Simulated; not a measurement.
Debugging a polarisability from point charges of CH4BClO, SMILES CB(O)Cl (unnamed code's Python interface).

The cells in order, each with its output:

```python
import dft as az
from ase import Atoms
import numpy as np
```

```python
atoms = Atoms(["C", "B", "O", "Cl", "H", "H", "H", "H"], positions=[
    [-0.1623, 0.9059, 0.1378],
    [-0.148, -0.597, -0.2347],
    [0.3195, -1.5498, 0.7371],
    [-0.6341, -1.1781, -1.89],
    [-0.6137, 1.5169, -0.751],
    [0.8085, 1.3343, 0.3623],
    [-0.8426, 1.0989, 1.0106],
    [1.3648, -1.5881, 0.5722],
])
geometry = az.Crystal.molecule_from_ase(atoms)
```

```python
model = (
    geometry.calculation()
    .basis(gaussian="def2-SVPD")
    .functional("hf")
    .occupations("fermi_dirac", width=0.1)
    .forces()
)
centre = np.mean([site.position_ang for site in geometry.cartesian_sites], axis=0)
field = 2 * 14.399645 * 3.0 / 25.0 ** 2
```

```python
def dipole(axis, sign):
    arm = 25.0 * np.eye(3)[axis]
    pair = [{"charge": sign * 3.0, "position_ang": (centre - arm).tolist()}, {"charge": -sign * 3.0, "position_ang": (centre + arm).tolist()}]
    deck = model.input().set(az.key.basis.gaussian.point_charges, pair)
    return np.array(az.Session.from_dict(deck).plan().execute().report["charge_distribution"]["dipole_moment_e_ang"])
```

```python
print(f"field {field:.4f} V/A")
alpha = np.array([(dipole(axis, 1) - dipole(axis, -1)) / (2 * field) * 14.399645 for axis in range(3)])
print("polarisability tensor (A^3)")
print(np.array2string(alpha, precision=3, suppress_small=True))
print(f"mean {np.trace(alpha) / 3:.3f} A^3 = {np.trace(alpha) / 3 / 0.14818471:.2f} bohr^3")
```

    field 0.1382 V/A
    Traceback (most recent call last):
      File "<cell 5>", line 2, in <module>
        alpha = np.array([(dipole(axis, 1) - dipole(axis, -1)) / (2 * field) * 14.399645 for axis in range(3)])
                           ~~~~~~^^^^^^^^^
      File "<cell 4>", line 5, in dipole
        return np.array(az.Session.from_dict(deck).plan().execute().report["charge_distribution"]["dipole_moment_e_ang"])
                        ~~~~~~~~~~~~~~~~~~~~^^^^^^
    dft.RefusalError: invalid value for `basis.gaussian`: such a run doesn't read scf.occupations; remove what it names

Why does it end like this?

The fault: in this program a Gaussian-basis run takes no smearing. The change:

```diff
--- before
+++ after
@@
     .functional("hf")
-    .occupations("fermi_dirac", width=0.1)
     .forces()
```

Run as a notebook:

(earlier cells as before)

```python
model = (
    geometry.calculation()
    .basis(gaussian="def2-SVPD")
    .functional("hf")
    .forces()
)
centre = np.mean([site.position_ang for site in geometry.cartesian_sites], axis=0)
field = 2 * 14.399645 * 3.0 / 25.0 ** 2
```

```python
def dipole(axis, sign):
    arm = 25.0 * np.eye(3)[axis]
    pair = [{"charge": sign * 3.0, "position_ang": (centre - arm).tolist()}, {"charge": -sign * 3.0, "position_ang": (centre + arm).tolist()}]
    deck = model.input().set(az.key.basis.gaussian.point_charges, pair)
    return np.array(az.Session.from_dict(deck).plan().execute().report["charge_distribution"]["dipole_moment_e_ang"])
```

```python
print(f"field {field:.4f} V/A")
alpha = np.array([(dipole(axis, 1) - dipole(axis, -1)) / (2 * field) * 14.399645 for axis in range(3)])
print("polarisability tensor (A^3)")
print(np.array2string(alpha, precision=3, suppress_small=True))
print(f"mean {np.trace(alpha) / 3:.3f} A^3 = {np.trace(alpha) / 3 / 0.14818471:.2f} bohr^3")
```

    field 0.1382 V/A
    polarisability tensor (A^3)
    [[ 5.778 -0.122  0.557]
     [-0.123  6.428  0.402]
     [ 0.562  0.413  7.033]]
    mean 6.413 A^3 = 43.28 bohr^3

The geometry is a force-field or estimated start, not a minimum of this method, and the basis set is short of its limit. The field of two point charges is only nearly even. Timing: 22 s on 1 thread of Intel(R) Xeon(R) Platinum 8259CL CPU @ 2.50GHz (Skylake/Cascade Lake), on a shared host, peak memory 0.31 GiB.
